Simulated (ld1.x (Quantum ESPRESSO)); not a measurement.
# Pseudopotential generation for mercury: TM, LDA (PW92), part 2 of 2

Aim: build the potential from the settings below, then test how well it stands in for the atom: other configurations, scattering, ghost states and the plane-wave cutoff that it needs.

ld1.x (Quantum ESPRESSO) 7.5; LDA (PW92), scalar-relativistic. Step numbers count through all parts.

## 3. Transferability test

Hg.test.in reads:

```
 &input
   title='Hg', zed=80., rel=1, dft='PW', iswitch=2,
   config='[Xe] 4f14 5d10 6s2 6p0'
 /
 &test
   file_pseudo='Hg.UPF', nconf=10,
   configts(1)='5s2 5p6 5d10 6s2 6p0',
   configts(2)='5s2 5p6 5d10 6s1 6p0',
   configts(3)='5s2 5p6 5d10 6s0 6p0',
   configts(4)='5s2 5p6 5d9 6s0 6p0',
   configts(5)='5s2 5p6 5d10 6s1 6p1',
   configts(6)='5s2 5p6 5d10 6s0 6p1',
   configts(7)='5s2 5p6 5d10 6s0 6p2',
   configts(8)='5s2 5p6 5d8 6s0 6p0',
   configts(9)='5s2 5p6 5d10 6s1 6p0', lsdts(9)=1,
   configts(10)='5s2 5p6 5d9 6s0 6p0', lsdts(10)=1
 /
```

Launch:

```sh
$ ld1.x < Hg.test.in > Hg.test.out
```

Hg.test.out, the pseudopotential blocks:

```text
     ---------------------- Testing the pseudopotential ----------------------

     Hg
     scalar relativistic calculation

     atomic number is 80.00   valence charge is 20.00
     dft =PW   lsd =0 sic =0 latt =0  beta=0.20 tr2=1.0E-14
     mesh =1279 r(mesh) =  98.78773 xmin = -7.00 dx = 0.01250

     n l     nl             e AE (Ry)        e PS (Ry)    De AE-PS (Ry)
     1 0     5S   1( 2.00)       -8.71392       -8.71397        0.00005
     2 1     5P   1( 6.00)       -4.90681       -4.90681       -0.00000
     3 2     5D   1(10.00)       -0.74006       -0.74007        0.00000
     2 0     6S   1( 2.00)       -0.52392       -0.56423        0.04031  !
     3 1     6P   1( 0.00)       -0.08699       -0.09302        0.00603  !

     eps = 9.5E-15  iter = 21

     Etot =  -39223.948284 Ry,  -19611.974142 Ha, -533669.003419 eV
     Etotps =  -356.761864 Ry,    -178.380932 Ha,   -4853.992440 eV

     Ekin =      96.541296 Ry,      48.270648 Ha,    1313.511250 eV
     Encl =    -644.619896 Ry,    -322.309948 Ha,   -8770.500484 eV
     Ehrt =     263.813453 Ry,     131.906727 Ha,    3589.364885 eV
     Ecxc =     -79.283653 Ry,     -39.641826 Ha,   -1078.709052 eV
     (Ecc =     -43.476463 Ry,     -21.738231 Ha,    -591.527412 eV)
     Epseu=       6.786935 Ry,       3.393468 Ha,      92.340961 eV

     ---------------------- End of pseudopotential test ----------------------

     ---------------------- Testing the pseudopotential ----------------------

     Hg
     [...]
     n l     nl             e AE (Ry)        e PS (Ry)    De AE-PS (Ry)
     1 0     5S   1( 2.00)       -9.38542       -9.41758        0.03216  !
     2 1     5P   1( 6.00)       -5.58005       -5.61037        0.03033  !
     3 2     5D   1(10.00)       -1.40398       -1.43018        0.02620  !
     2 0     6S   1( 1.00)       -1.11022       -1.18340        0.07317  !
     3 1     6P   1( 0.00)       -0.56391       -0.60194        0.03803  !

     eps = 4.1E-15  iter = 16

     Etot =  -39223.136733 Ry,  -19611.568366 Ha, -533657.961707 eV
     Etotps =  -355.893605 Ry,    -177.946803 Ha,   -4842.179180 eV
     dEtot_ae =       0.811551 Ry
     dEtot_ps =       0.868259 Ry,   Delta E=      -0.056708 Ry

     [...]
     ---------------------- End of pseudopotential test ----------------------

     ---------------------- Testing the pseudopotential ----------------------

     Hg
     [...]
     n l     nl             e AE (Ry)        e PS (Ry)    De AE-PS (Ry)
     1 0     5S   1( 2.00)      -10.13353      -10.20076        0.06723  !
     2 1     5P   1( 6.00)       -6.32893       -6.39182        0.06288  !
     3 2     5D   1(10.00)       -2.13698       -2.19062        0.05364  !
     2 0     6S   1( 0.00)       -1.74780       -1.86033        0.11252  !
     3 1     6P   1( 0.00)       -1.10672       -1.18745        0.08073  !

     eps = 4.1E-15  iter = 14

     Etot =  -39221.711551 Ry,  -19610.855775 Ha, -533638.571119 eV
     Etotps =  -354.375943 Ry,    -177.187971 Ha,   -4821.530329 eV
     dEtot_ae =       2.236733 Ry
     dEtot_ps =       2.385921 Ry,   Delta E=      -0.149188 Ry

     [...]
     ---------------------- End of pseudopotential test ----------------------

     ---------------------- Testing the pseudopotential ----------------------

     Hg
     [...]
     n l     nl             e AE (Ry)        e PS (Ry)    De AE-PS (Ry)
     1 0     5S   1( 2.00)      -11.23612      -11.30887        0.07275  !
     2 1     5P   1( 6.00)       -7.41270       -7.48219        0.06948  !
     3 2     5D   1( 9.00)       -3.14326       -3.20401        0.06075  !
     2 0     6S   1( 0.00)       -2.54201       -2.68399        0.14199  !
     3 1     6P   1( 0.00)       -1.78597       -1.89358        0.10761  !

     eps = 2.5E-15  iter = 26

     Etot =  -39219.079082 Ry,  -19609.539541 Ha, -533602.754555 eV
     Etotps =  -351.685397 Ry,    -175.842698 Ha,   -4784.923585 eV
     dEtot_ae =       4.869202 Ry
     dEtot_ps =       5.076467 Ry,   Delta E=      -0.207266 Ry

     [...]
     ---------------------- End of pseudopotential test ----------------------

     ---------------------- Testing the pseudopotential ----------------------

     Hg
     [...]
     n l     nl             e AE (Ry)        e PS (Ry)    De AE-PS (Ry)
     1 0     5S   1( 2.00)       -8.87664       -8.88299        0.00635  !
     2 1     5P   1( 6.00)       -5.07024       -5.07537        0.00513  !
     3 2     5D   1(10.00)       -0.89602       -0.89849        0.00248
     2 0     6S   1( 1.00)       -0.63856       -0.68234        0.04378  !
     3 1     6P   1( 1.00)       -0.16750       -0.16964        0.00214

     eps = 7.7E-15  iter = 19

     Etot =  -39223.495347 Ry,  -19611.747674 Ha, -533662.840907 eV
     Etotps =  -356.270126 Ry,    -178.135063 Ha,   -4847.301999 eV
     dEtot_ae =       0.452936 Ry
     dEtot_ps =       0.491738 Ry,   Delta E=      -0.038802 Ry

     [...]
     ---------------------- End of pseudopotential test ----------------------

     ---------------------- Testing the pseudopotential ----------------------

     Hg
     [...]
     n l     nl             e AE (Ry)        e PS (Ry)    De AE-PS (Ry)
     1 0     5S   1( 2.00)       -9.52294       -9.56075        0.03781  !
     2 1     5P   1( 6.00)       -5.71755       -5.75231        0.03476  !
     3 2     5D   1(10.00)       -1.53249       -1.56031        0.02782  !
     2 0     6S   1( 0.00)       -1.20284       -1.27686        0.07402  !
     3 1     6P   1( 1.00)       -0.63881       -0.66839        0.02959  !

     eps = 1.9E-15  iter = 14

     Etot =  -39222.582579 Ry,  -19611.291290 Ha, -533650.422062 eV
     Etotps =  -355.298717 Ry,    -177.649358 Ha,   -4834.085307 eV
     dEtot_ae =       1.365704 Ry
     dEtot_ps =       1.463147 Ry,   Delta E=      -0.097443 Ry

     [...]
     ---------------------- End of pseudopotential test ----------------------

     ---------------------- Testing the pseudopotential ----------------------

     Hg
     [...]
     n l     nl             e AE (Ry)        e PS (Ry)    De AE-PS (Ry)
     1 0     5S   1( 2.00)       -9.01422       -9.02792        0.01369  !
     2 1     5P   1( 6.00)       -5.20815       -5.21937        0.01123  !
     3 2     5D   1(10.00)       -1.02578       -1.03146        0.00568  !
     2 0     6S   1( 0.00)       -0.72918       -0.77690        0.04772  !
     3 1     6P   1( 2.00)       -0.22495       -0.22668        0.00173

     eps = 2.5E-16  iter = 15

     Etot =  -39223.007441 Ry,  -19611.503721 Ha, -533656.202605 eV
     Etotps =  -355.738223 Ry,    -177.869112 Ha,   -4840.065098 eV
     dEtot_ae =       0.940842 Ry
     dEtot_ps =       1.023641 Ry,   Delta E=      -0.082798 Ry

     [...]
     ---------------------- End of pseudopotential test ----------------------

     ---------------------- Testing the pseudopotential ----------------------

     Hg
     [...]
     n l     nl             e AE (Ry)        e PS (Ry)    De AE-PS (Ry)
     1 0     5S   1( 2.00)      -12.42848      -12.50426        0.07578  !
     2 1     5P   1( 6.00)       -8.58060       -8.65500        0.07440  !
     3 2     5D   1( 8.00)       -4.22682       -4.29257        0.06575  !
     2 0     6S   1( 0.00)       -3.39491       -3.56779        0.17288  !
     3 1     6P   1( 0.00)       -2.53112       -2.66553        0.13441  !

     eps = 2.7E-15  iter = 20

     Etot =  -39215.401094 Ry,  -19607.700547 Ha, -533552.712987 eV
     Etotps =  -347.942910 Ry,    -173.971455 Ha,   -4734.004457 eV
     dEtot_ae =       8.547189 Ry
     dEtot_ps =       8.818954 Ry,   Delta E=      -0.271765 Ry

     [...]
     ---------------------- End of pseudopotential test ----------------------

     ---------------------- Testing the pseudopotential ----------------------

     Hg
     [...]
     n l     nl             e AE (Ry)        e PS (Ry)    De AE-PS (Ry)
     1 0     5S   1( 1.00)       -9.38513       -9.41852        0.03339  !
     2 1     5P   1( 3.00)       -5.58099       -5.61262        0.03163  !
     3 2     5D   1( 5.00)       -1.41278       -1.43882        0.02604  !
     2 0     6S   1( 1.00)       -1.13310       -1.20162        0.06852  !
     3 1     6P   1( 0.00)       -0.58356       -0.61654        0.03297  !
     1 0     5S   2( 1.00)       -9.38221       -9.41439        0.03218  !
     2 1     5P   2( 3.00)       -5.57572       -5.60589        0.03016  !
     3 2     5D   2( 5.00)       -1.39158       -1.41917        0.02759  !
     2 0     6S   2( 0.00)       -1.08173       -1.16231        0.08059  !
     3 1     6P   2( 0.00)       -0.53848       -0.58508        0.04660  !

     eps = 2.9E-15  iter = 16

     Etot =  -39223.149479 Ry,  -19611.574739 Ha, -533658.135126 eV
     Etotps =  -355.903411 Ry,    -177.951705 Ha,   -4842.312587 eV
     dEtot_ae =       0.798805 Ry
     dEtot_ps =       0.858453 Ry,   Delta E=      -0.059649 Ry

     [...]
     ---------------------- End of pseudopotential test ----------------------

     ---------------------- Testing the pseudopotential ----------------------

     Hg
     [...]
     n l     nl             e AE (Ry)        e PS (Ry)    De AE-PS (Ry)
     1 0     5S   1( 1.00)      -11.25437      -11.32804        0.07367  !
     2 1     5P   1( 3.00)       -7.43410       -7.50310        0.06901  !
     3 2     5D   1( 5.00)       -3.16576       -3.22626        0.06049  !
     2 0     6S   1( 0.00)       -2.55551       -2.69592        0.14041  !
     3 1     6P   1( 0.00)       -1.79476       -1.90063        0.10587  !
     1 0     5S   2( 1.00)      -11.21628      -11.28794        0.07166  !
     2 1     5P   2( 3.00)       -7.38961       -7.45946        0.06985  !
     3 2     5D   2( 4.00)       -3.11908       -3.18008        0.06100  !
     2 0     6S   2( 0.00)       -2.52742       -2.67118        0.14376  !
     3 1     6P   2( 0.00)       -1.77647       -1.88604        0.10958  !

     eps = 3.1E-15  iter = 18

     Etot =  -39219.090742 Ry,  -19609.545371 Ha, -533602.913198 eV
     Etotps =  -351.696938 Ry,    -175.848469 Ha,   -4785.080604 eV
     dEtot_ae =       4.857542 Ry
     dEtot_ps =       5.064927 Ry,   Delta E=      -0.207385 Ry

     [...]
     ---------------------- End of pseudopotential test ----------------------
```

Excitation and ionisation energies from 5s2 5p6 5d10 6s2 6p0, with the error of the potential. Spin-polarised rows fill open shells by Hund's rule and count from the unpolarised reference.

| valence configuration | charge | ΔE all-electron (eV) | error AE − PS (meV) |
| --- | --- | --- | --- |
| 5s2 5p6 5d10 6s1 6p0 | +1 | 11.042 | -772 |
| 5s2 5p6 5d10 6s0 6p0 | +2 | 30.432 | -2030 |
| 5s2 5p6 5d9 6s0 6p0 | +3 | 66.249 | -2820 |
| 5s2 5p6 5d10 6s1 6p1 | 0 | 6.163 | -528 |
| 5s2 5p6 5d10 6s0 6p1 | +1 | 18.581 | -1326 |
| 5s2 5p6 5d10 6s0 6p2 | 0 | 12.801 | -1127 |
| 5s2 5p6 5d8 6s0 6p0 | +4 | 116.290 | -3698 |
| 5s2 5p6 5d10 6s1 6p0 (spin-polarised) | +1 | 10.868 | -812 |
| 5s2 5p6 5d9 6s0 6p0 (spin-polarised) | +3 | 66.090 | -2822 |

## 4. Logarithmic derivatives

Taken from the files of the generation run. The phase is arctan(r·u′/u) with u = r·R, unwrapped, with energies in Ry. A pole is an energy at which the radial function vanishes at the test radius. The pseudo phase is shifted by a multiple of π to meet the all-electron one at the reference energy. Levels narrower than the energy grid can be missing from the poles. The last column is the largest difference on the grid between −1 and +1 Ry.

| channel | radius (bohr) | reference (Ry) | poles AE | poles PS | window around the reference with phases within 0.05 rad (Ry) | largest difference near zero (rad) |
| --- | --- | --- | --- | --- | --- | --- |
| s | 2.14 | -8.71 | -8.68, 3.69 | -8.68, 3.11 | below -1.3 | 0.196 |
| p | 2.14 | -4.91 | -4.76 | -4.76 | below 0.3 | 0.147 |
| d | 2.14 | -0.74 | 0.03 | 0.03 | the whole range | 0.000 |

Phases (rad) along the scan:

| E (Ry) | s AE | s PS | p AE | p PS |
| --- | --- | --- | --- | --- |
| -11.00 | 1.414 | 1.414 | 1.420 | 1.420 |
| -10.52 | 1.409 | 1.409 | 1.416 | 1.416 |
| -10.04 | 1.402 | 1.402 | 1.412 | 1.412 |
| -9.56 | 1.391 | 1.391 | 1.407 | 1.407 |
| -9.08 | 1.364 | 1.364 | 1.401 | 1.401 |
| -8.60 | -1.661 | -1.661 | 1.395 | 1.395 |
| -8.12 | -1.732 | -1.732 | 1.387 | 1.387 |
| -7.64 | -1.747 | -1.747 | 1.379 | 1.379 |
| -7.16 | -1.758 | -1.758 | 1.368 | 1.368 |
| -6.68 | -1.769 | -1.769 | 1.353 | 1.353 |
| -6.20 | -1.780 | -1.780 | 1.332 | 1.331 |
| -5.72 | -1.793 | -1.793 | 1.288 | 1.288 |
| -5.24 | -1.807 | -1.807 | 1.085 | 1.084 |
| -4.76 | -1.824 | -1.824 | -1.572 | -1.572 |
| -4.28 | -1.844 | -1.845 | -1.719 | -1.719 |
| -3.80 | -1.869 | -1.871 | -1.763 | -1.764 |
| -3.32 | -1.901 | -1.904 | -1.793 | -1.794 |
| -2.84 | -1.944 | -1.950 | -1.820 | -1.822 |
| -2.36 | -2.006 | -2.015 | -1.850 | -1.852 |
| -1.88 | -2.099 | -2.116 | -1.884 | -1.888 |
| -1.40 | -2.255 | -2.295 | -1.928 | -1.933 |
| -0.92 | -2.552 | -2.650 | -1.986 | -1.996 |
| -0.44 | -3.118 | -3.312 | -2.071 | -2.088 |
| 0.04 | -3.783 | -3.946 | -2.205 | -2.239 |
| 0.52 | -4.179 | -4.278 | -2.439 | -2.512 |
| 1.00 | -4.381 | -4.447 | -2.872 | -3.019 |
| 1.48 | -4.497 | -4.547 | -3.494 | -3.662 |
| 1.96 | -4.571 | -4.613 | -3.980 | -4.090 |
| 2.44 | -4.624 | -4.661 | -4.248 | -4.317 |
| 2.92 | -4.663 | -4.699 | -4.398 | -4.446 |
| 3.40 | -4.696 | -4.731 | -4.492 | -4.528 |
| 3.88 | -4.723 | -4.760 | -4.555 | -4.585 |
| 4.36 | -4.747 | -4.788 | -4.602 | -4.628 |
| 4.84 | -4.770 | -4.816 | -4.638 | -4.662 |

## 5. Cutoff and ghost test in a Bessel basis

A separate test, outside the generator: the pseudo-atom's Hamiltonian at the reference potential is diagonalised in spherical Bessel functions j_l(qr) that vanish at 20 bohr, with q² up to the cutoff.

All-electron valence levels (Ry): 5p -4.9068, 6p -0.0870, 5d -0.7401, 5s -8.7139, 6s -0.5239. The lowest levels of each channel (Ry) by cutoff; the last column sums, over occupied levels, occupation times the distance from the level at 400 Ry. A positive value at high cutoff is not a bound level.

| cutoff (Ry) | p #1 | p #2 | d #1 | s #1 | s #2 | f #1 | Σ f·Δε (mRy) |
| --- | --- | --- | --- | --- | --- | --- | --- |
| 8 | -3.0473 | -0.0167 | 0.0289 | -7.5512 | -0.4040 | 0.1168 | 21492.9 |
| 18 | -4.6848 | -0.0764 | -0.4652 | -7.7576 | -0.4693 | 0.1168 | 6183.6 |
| 30 | -4.9030 | -0.0911 | -0.6962 | -8.2618 | -0.5010 | 0.1168 | 1492.8 |
| 50 | -4.9062 | -0.0918 | -0.7399 | -8.6510 | -0.5559 | 0.1168 | 148.1 |
| 70 | -4.9068 | -0.0927 | -0.7400 | -8.6597 | -0.5598 | 0.1168 | 118.5 |
| 110 | -4.9068 | -0.0930 | -0.7401 | -8.7065 | -0.5628 | 0.1168 | 17.9 |
| 120 | -4.9068 | -0.0930 | -0.7401 | -8.7102 | -0.5635 | 0.1168 | 9.1 |
| 160 | -4.9068 | -0.0930 | -0.7401 | -8.7118 | -0.5641 | 0.1168 | 4.7 |
| 200 | -4.9068 | -0.0930 | -0.7401 | -8.7136 | -0.5642 | 0.1168 | 0.9 |
| 260 | -4.9068 | -0.0930 | -0.7401 | -8.7139 | -0.5642 | 0.1168 | 0.2 |
| 400 | -4.9068 | -0.0930 | -0.7401 | -8.7140 | -0.5642 | 0.1168 | 0.0 |

The sum stays within 10 mRy from 120 Ry and within 1 mRy from 200 Ry. The sum leaves out empty levels, which can need more. Ghost test: no level below the all-electron spectrum of its channel (p, d, s, f tested).

## 6. Summary of results

The summary covers parts 1 to 2.

| quantity | value |
| --- | --- |
| cutoffs for 10 and 1 mRy, occupied levels | 120 Ry and 200 Ry |
| bound ghosts | none found |
| largest miss of a reference level | 548 meV (6s) |
| largest test error (AE − PS), unpolarised tests | -3698 meV, for 5s2 5p6 5d8 6s0 6p0 |
| largest phase difference near zero energy, channels read | 0.196 rad |

**Reading.** Already in the reference configuration the 6s level is off by 548 meV; it has no partial wave or projector of its own. By total energies transferability is poor: the largest error is 3698 meV on 116.3 eV, for 5s2 5p6 5d8 6s0 6p0. That test lies far up in energy; among those under 40 eV, nearer to bonding, the largest error is 2030 meV. It counts as hard, with 120 Ry needed at the looser tolerance. The slowest occupied level is 5s: taken alone it needs 200 Ry to come within 1 mRy, against 120 Ry for 6s. The Bessel-basis test finds no level below the valence levels. Of the channels read, s scatters worst near zero energy, by up to 0.20 rad. All of this concerns the isolated atom, not yet a solid.

Time and hardware: the run behind this took 2.8 s of wall time on one thread of Arm Neoverse V1. The machine was shared, so the time is rough.
